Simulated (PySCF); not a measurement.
**C₆H₄O: NMR shifts, electronic excitations and K edges in gas and solvents**

Aim: compute the NMR shifts, electronic excitations and K edges of C₆H₄O (`C#Cc1ccco1`), and see what a dielectric continuum does where one was used.

Computed with PySCF 2.14.0, with density-fitted response routines of our own, on a single molecule, in the gas phase or a continuum. Atoms count from 0, in the outputs and in this text.

### 1 Starting geometry

11 atoms, charge 0, multiplicity 1; geometry from: GFN2-xTB.

Bonds of the start (Å): C0–C1 1.20, C1–C2 1.40, C2–C3 1.37, C3–C4 1.41, C4–C5 1.36, C5–O6 1.34, O6–C2 1.35, C0–H7 1.05, C3–H8 1.07, C4–H9 1.07, C5–H10 1.07.

### 2 Relaxing the molecule at PBE0-D3(BJ)/def2-SVP

Job settings and geometry (Å):

```
{"job": {"xc": "PBE0", "basis": "def2-SVP", "d3": "d3bj", "grid": 1, "kind": "geom"}, "charge": 0, "multiplicity": 1}
C      1.003427    -2.836716    -0.231222
C      0.636067    -1.694258    -0.178106
C      0.203288    -0.359344    -0.115195
C     -1.064813     0.151386     0.013487
C     -0.918322     1.555604     0.022622
C      0.417306     1.794879    -0.099689
O      1.104400     0.648436    -0.183803
H      1.315247    -3.836949    -0.275826
H     -1.973143    -0.410347     0.090994
H     -1.698826     2.283806     0.107918
H      0.980795     2.706174    -0.137224
```

On the command line:

```console
> OMP_NUM_THREADS=1 python probes_run.py task.json out
```

One launch serves the whole session: the jobs run in the order shown.

The program printed:

```text
step   0  E = -305.59862756  max force = 0.020462
step   1  E = -305.60044629  max force = 0.003175
step   2  E = -305.60046937  max force = 0.001569
step   3  E = -305.60047418  max force = 0.001671
step   4  E = -305.60047668  max force = 0.001580
step   5  E = -305.60048420  max force = 0.000453
step   6  E = -305.60048562  max force = 0.000167
optimisation converged
```

It took 33 s on 1 thread of Arm Neoverse V1, shared host; peak memory 0.51 GiB.

Step by step:

| step | energy from step 0 (eV) | largest force component (eV/Å) |
| --- | --- | --- |
| 0 | 0.0000 | 1.0522 |
| 1 | -0.0495 | 0.1633 |
| 2 | -0.0501 | 0.0807 |
| 3 | -0.0502 | 0.0859 |
| 4 | -0.0503 | 0.0812 |
| 5 | -0.0505 | 0.0233 |
| 6 | -0.0506 | 0.0086 |

Distances of close pairs at the start and the end, largest changes first:

| bond | before (Å) | after (Å) | change (Å) |
| --- | --- | --- | --- |
| C0–H7 | 1.049 | 1.074 | +0.026 |
| C4–H9 | 1.071 | 1.088 | +0.017 |
| C3–H8 | 1.071 | 1.087 | +0.016 |
| C5–H10 | 1.072 | 1.087 | +0.015 |
| C0–C1 | 1.201 | 1.214 | +0.012 |
| C3–C4 | 1.412 | 1.423 | +0.012 |
| C1–C2 | 1.405 | 1.413 | +0.008 |
| C2–O6 | 1.354 | 1.358 | +0.005 |

The end geometry stands in the next job.

| at the end point | value |
| --- | --- |
| point group (found at 0.08 Å tolerance) | Cs |
| rotational constants (GHz, main isotopes) | 9.300, 2.000, 1.646 |
| dipole moment (D) | 0.95 |

### 3 Shielding tensors: PBE0/pcSseg-1 in acetone

Job settings and geometry (Å):

```
{"job": {"kind": "nmr", "xc": "PBE0", "basis": "pcSseg-1", "solvent": "acetone", "pop": true}, "charge": 0, "multiplicity": 1}
C      1.020698    -2.893611    -0.209272
C      0.641379    -1.741921    -0.159353
C      0.176737    -0.409141    -0.097687
C     -1.084116     0.121972     0.030726
C     -0.920849     1.536023     0.035127
C      0.421141     1.755986    -0.090672
O      1.088927     0.594709    -0.171260
H      1.361827    -3.911271    -0.254751
H     -2.007259    -0.446348     0.111314
H     -1.697470     2.292524     0.120773
H      1.024209     2.659245    -0.135463
```

Method: GIAO PBE0/pcSseg-1 NMR shielding, non-relativistic, IEF-PCM acetone.

The program printed:

```text
coarse grid: 10088 points
cycle   1  E = -305.6865720794  dE =  1.355e+00  |g| = 4.615e-01  |ddm| = 3.377e+00
cycle   2  E = -305.6771727754  dE =  9.399e-03  |g| = 5.347e-01  |ddm| = 7.715e-01
cycle   3  E = -305.7307166032  dE = -5.354e-02  |g| = 9.434e-02  |ddm| = 3.698e-01
cycle   4  E = -305.7322372093  dE = -1.521e-03  |g| = 4.091e-02  |ddm| = 8.813e-02
cycle   5  E = -305.7325951934  dE = -3.580e-04  |g| = 1.454e-02  |ddm| = 3.546e-02
cycle   6  E = -305.7326433015  dE = -4.811e-05  |g| = 3.728e-03  |ddm| = 1.335e-02
cycle   7  E = -305.7326458439  dE = -2.542e-06  |g| = 1.701e-03  |ddm| = 3.824e-03
final grid: 99944 points
cycle   8  E = -305.7856923419  dE = -1.158e-05  |g| = 1.236e-02  |ddm| = 7.180e-02
cycle   9  E = -305.7856375603  dE =  5.478e-05  |g| = 2.112e-02  |ddm| = 2.013e-02
cycle  10  E = -305.7857207804  dE = -8.322e-05  |g| = 1.338e-03  |ddm| = 1.303e-02
cycle  11  E = -305.7857212102  dE = -4.298e-07  |g| = 3.537e-04  |ddm| = 1.286e-03
cycle  12  E = -305.7857212333  dE = -2.313e-08  |g| = 1.576e-04  |ddm| = 3.471e-04
cycle  13  E = -305.7857212390  dE = -5.686e-09  |g| = 3.963e-05  |ddm| = 1.333e-04
cycle  14  E = -305.7857212394  dE = -3.662e-10  |g| = 9.882e-06  |ddm| = 3.713e-05
converged SCF energy = -305.7857212394

GIAO shielding tensors (ppm)
atom      isotropic    diamagn.    paramagn.     s11        s22        s33       span
  0 C       90.973     258.718    -167.745     18.891     54.038    199.991    181.100
  1 C      107.795     244.255    -136.460     10.876     14.381    298.127    287.250
  2 C       45.963     256.270    -210.307    -23.013     55.692    105.209    128.222
  3 C       57.775     251.477    -193.703    -32.673     49.583    156.413    189.086
  4 C       67.307     255.005    -187.698    -15.637     58.623    158.935    174.572
  5 C       34.281     249.638    -215.357    -42.639     36.823    108.660    151.299
  6 O       20.999     396.636    -375.636   -118.719    -56.732    238.448    357.167
  7 H       27.211      32.055      -4.844     23.176     23.772     34.685     11.509
  8 H       24.032      30.909      -6.877     21.854     23.699     26.544      4.690
  9 H       24.374      29.596      -5.222     22.260     24.852     26.009      3.749
 10 H       23.623      28.355      -4.732     20.473     24.451     25.944      5.471
```

It took 12 s on 1 thread of Arm Neoverse V1, shared host; peak memory 0.76 GiB.

The references, computed at this level on geometries of the same kind, shield at (ppm): ¹H TMS 31.24, ¹³C TMS 185.4, ¹⁷O H2O 342.8. Their shielding less the atom's gives the shift. The references are single molecules in the same continuum, so shifts against H2O, NH3, PH3, H3PO4 or CFCl3 are not on the usual liquid scales and can be off by tens of ppm.

| atoms | environment | σ (ppm) | δ (ppm) |
| --- | --- | --- | --- |
| C5 | aromatic CH next to the ring oxygen | 34.3 | 151.1 |
| C2 | substituted aromatic carbon next to the ring oxygen | 46.0 | 139.5 |
| C3 | aromatic CH | 57.8 | 127.7 |
| C4 | aromatic CH | 67.3 | 118.1 |
| C0 | terminal alkyne carbon | 91.0 | 94.5 |
| C1 | alkyne carbon | 107.8 | 77.6 |
| H10 | hydrogen on an aromatic CH next to the ring oxygen | 23.62 | 7.62 |
| H8 | hydrogen on an aromatic CH | 24.03 | 7.21 |
| H9 | hydrogen on an aromatic CH | 24.37 | 6.87 |
| H7 | hydrogen on a terminal alkyne carbon | 27.21 | 4.03 |
| O6 | aromatic ring oxygen | 21.0 | 321.8 |

The run also stored atomic charges by several schemes (e):

| atoms | Mulliken | IAO | Hirshfeld | ESP fit |
| --- | --- | --- | --- | --- |
| C0 | -0.39 | -0.22 | -0.10 | -0.26 |
| C1 | 0.38 | -0.06 | -0.08 | -0.31 |
| C2 | 0.11 | 0.12 | 0.04 | 0.49 |
| C3 | -0.16 | -0.20 | -0.07 | -0.37 |
| C4 | -0.16 | -0.22 | -0.08 | -0.24 |
| C5 | 0.15 | 0.02 | 0.02 | -0.11 |
| O6 | -0.38 | -0.23 | -0.07 | -0.18 |

Mayer bond orders: C0–C1 2.27, C1–C2 0.99, C2–C3 1.49, C3–C4 1.28, C4–C5 1.58, C5–O6 1.10, O6–C2 1.03.

Ring of atoms C2, C3, C4, C5, O6: NICS(0) -12.3, NICS(1) -10.5, NICS(1)zz -26.2 ppm (means of both faces).

### 4 NMR shieldings: PBE0/pcSseg-1 in dichloromethane

The job, as its differences from that of step 3:

```diff
@@ -1,2 +1,2 @@
-{"job": {"kind": "nmr", "xc": "PBE0", "basis": "pcSseg-1", "solvent": "acetone", "pop": true}, "charge": 0, "multiplicity": 1}
+{"job": {"kind": "nmr", "xc": "PBE0", "basis": "pcSseg-1", "solvent": "dichloromethane", "pop": false}, "charge": 0, "multiplicity": 1}
 C      1.020698    -2.893611    -0.209272
```

Level: GIAO PBE0/pcSseg-1 NMR shielding, non-relativistic, IEF-PCM dichloromethane.

The program printed:

```text
coarse grid: 10088 points
cycle   1  E = -305.6856049517  dE =  1.356e+00  |g| = 4.622e-01  |ddm| = 3.377e+00
cycle   2  E = -305.6762201485  dE =  9.385e-03  |g| = 5.357e-01  |ddm| = 7.792e-01
cycle   3  E = -305.7299357017  dE = -5.372e-02  |g| = 9.463e-02  |ddm| = 3.702e-01
cycle   4  E = -305.7314544643  dE = -1.519e-03  |g| = 4.119e-02  |ddm| = 8.856e-02
cycle   5  E = -305.7318152760  dE = -3.608e-04  |g| = 1.491e-02  |ddm| = 3.598e-02
cycle   6  E = -305.7318659986  dE = -5.072e-05  |g| = 3.792e-03  |ddm| = 1.363e-02
cycle   7  E = -305.7318686158  dE = -2.617e-06  |g| = 1.752e-03  |ddm| = 3.918e-03
final grid: 99944 points
cycle   8  E = -305.7849209298  dE = -1.113e-05  |g| = 1.245e-02  |ddm| = 7.171e-02
cycle   9  E = -305.7848638766  dE =  5.705e-05  |g| = 2.141e-02  |ddm| = 2.050e-02
cycle  10  E = -305.7849498191  dE = -8.594e-05  |g| = 1.378e-03  |ddm| = 1.336e-02
cycle  11  E = -305.7849502764  dE = -4.573e-07  |g| = 3.735e-04  |ddm| = 1.336e-03
cycle  12  E = -305.7849503027  dE = -2.634e-08  |g| = 1.591e-04  |ddm| = 3.605e-04
cycle  13  E = -305.7849503085  dE = -5.765e-09  |g| = 4.168e-05  |ddm| = 1.353e-04
cycle  14  E = -305.7849503089  dE = -4.113e-10  |g| = 1.001e-05  |ddm| = 3.895e-05
converged SCF energy = -305.7849503089

GIAO shielding tensors (ppm)
atom      isotropic    diamagn.    paramagn.     s11        s22        s33       span
  0 C       91.208     258.863    -167.655     19.337     54.260    200.027    180.690
  1 C      107.748     244.143    -136.395     10.772     14.300    298.173    287.401
  2 C       45.749     256.222    -210.473    -23.281     55.307    105.220    128.501
  3 C       58.008     251.552    -193.544    -32.342     50.036    156.329    188.670
  4 C       67.421     255.070    -187.649    -15.535     58.921    158.878    174.413
  5 C       34.565     249.663    -215.098    -42.203     37.224    108.673    150.876
  6 O       20.419     396.544    -376.125   -119.975    -57.189    238.422    358.397
  7 H       27.273      32.110      -4.837     23.249     23.851     34.720     11.471
  8 H       24.072      30.945      -6.873     21.899     23.742     26.577      4.678
  9 H       24.413      29.628      -5.214     22.315     24.894     26.031      3.715
 10 H       23.658      28.399      -4.742     20.525     24.485     25.964      5.440
```

Run time: 11 s. Hardware: 1 thread of Arm Neoverse V1, shared host; peak memory 0.76 GiB.

In short: δ C5 150.8, C2 139.6, C3 127.3, C4 117.9, H10 7.59, H8 7.17 ppm.

### 5 Excited states and response: CAM-B3LYP/def2-SVPD

The job, as its differences from that of step 4:

```diff
@@ -1,2 +1,2 @@
-{"job": {"kind": "nmr", "xc": "PBE0", "basis": "pcSseg-1", "solvent": "dichloromethane", "pop": false}, "charge": 0, "multiplicity": 1}
+{"job": {"kind": "uv", "xc": "CAM-B3LYP", "basis": "def2-SVPD", "dynamic": true, "nstates": 6, "ntriplets": 0}, "charge": 0, "multiplicity": 1}
 C      1.020698    -2.893611    -0.209272
```

Level: TDDFT CAM-B3LYP/def2-SVPD, vertical, gas phase, core orbitals frozen in the response.

The program printed:

```text
coarse grid: 10088 points
cycle   1  E = -305.6841334672  dE =  1.482e+00  |g| = 4.694e-01  |ddm| = 1.289e+01
cycle   2  E = -305.6912544396  dE = -7.121e-03  |g| = 4.934e-01  |ddm| = 2.138e+00
cycle   3  E = -305.7343792141  dE = -4.312e-02  |g| = 8.294e-02  |ddm| = 7.313e-01
cycle   4  E = -305.7354304219  dE = -1.051e-03  |g| = 3.958e-02  |ddm| = 2.362e-01
cycle   5  E = -305.7357817378  dE = -3.513e-04  |g| = 1.051e-02  |ddm| = 1.403e-01
cycle   6  E = -305.7358084332  dE = -2.670e-05  |g| = 2.863e-03  |ddm| = 3.504e-02
cycle   7  E = -305.7358103934  dE = -1.960e-06  |g| = 1.187e-03  |ddm| = 8.390e-03
final grid: 99944 points
cycle   8  E = -305.8038757002  dE = -2.740e-05  |g| = 3.499e-03  |ddm| = 1.151e-01
cycle   9  E = -305.8038731719  dE =  2.528e-06  |g| = 4.985e-03  |ddm| = 1.439e-02
cycle  10  E = -305.8038783809  dE = -5.209e-06  |g| = 5.728e-04  |ddm| = 7.688e-03
cycle  11  E = -305.8038784578  dE = -7.683e-08  |g| = 1.850e-04  |ddm| = 1.611e-03
cycle  12  E = -305.8038784640  dE = -6.202e-09  |g| = 1.092e-04  |ddm| = 6.366e-04
cycle  13  E = -305.8038784667  dE = -2.696e-09  |g| = 1.412e-05  |ddm| = 1.920e-04
cycle  14  E = -305.8038784667  dE = -5.195e-11  |g| = 4.890e-06  |ddm| = 4.363e-05
converged SCF energy = -305.8038784667

Static polarisability (au): isotropic 74.053, principal 43.347 63.507 115.305

Singlet excitations
state   eV       nm        f      main configurations
  1   5.1893    238.9   0.36630   H->L 0.91
  2   5.4815    226.2   0.00006   H->L+2 0.67, H->L+1 0.19
  3   5.9595    208.0   0.00005   H-2->L 0.90
  4   6.4010    193.7   0.01036   H->L+1 0.74, H->L+2 0.18
  5   6.5502    189.3   0.00204   H-1->L 0.50, H->L+4 0.45
  6   6.8712    180.4   0.11137   H-3->L 0.30, H-2->L+2 0.26, H-1->L 0.17
```

Run time: 26 s. Hardware: 1 thread of Arm Neoverse V1, shared host; peak memory 0.8 GiB.

Frontier orbitals and where they lie:

| orbital | eV | atoms |
| --- | --- | --- |
| HOMO−3 | -10.67 | C1 34 %, C0 26 %, C2 16 % |
| HOMO−2 | -9.78 | C1 43 %, C0 42 %, C2 5 % |
| HOMO−1 | -9.71 | C4 31 %, C3 24 %, O6 21 % |
| HOMO | -7.72 | C5 20 %, C2 18 %, C0 17 % |
| LUMO | 0.19 | C0 16 %, C3 15 %, C2 14 % |
| LUMO+1 | 1.43 | C0 16 %, C1 13 %, C4 12 % |
| LUMO+2 | 1.68 | C0 36 %, C1 28 %, H7 11 % |

With each of the 6 states as a Gaussian band of 0.4 eV half-width at 1/e, the curve within the window shown has maxima at 239 nm (ε 15,000), 181 nm (ε 4,700) L/(mol cm). Beyond the last state computed it falls off for lack of states. The curve at chosen wavelengths:

| nm | ε (L/mol/cm) |
| --- | --- |
| 173 | 2587 |
| 177 | 4068 |
| 181 | 4664 |
| 185 | 4106 |
| 189 | 2936 |
| 192 | 2066 |
| 196 | 1191 |
| 200 | 668 |
| 204 | 438 |
| 208 | 514 |
| 212 | 1036 |
| 216 | 2219 |
| 220 | 4219 |
| 223 | 6218 |
| 227 | 9245 |
| 231 | 12102 |
| 235 | 14116 |
| 239 | 14833 |
| 243 | 14181 |
| 247 | 12447 |
| 251 | 10112 |
| 254 | 8263 |
| 258 | 5967 |
| 262 | 4064 |
| 266 | 2626 |
| 270 | 1617 |

Further results of this job:

| property | computed |
| --- | --- |
| dipole moment (D) | 1.03 |
| polarisability (Å³) | 10.97 |
| HOMO–LUMO gap (eV) | 7.91 |
| −ε(HOMO) (eV) | 7.72 |
| C6 with itself (au) | 1927 |

(Continued in part 2 of 2.)
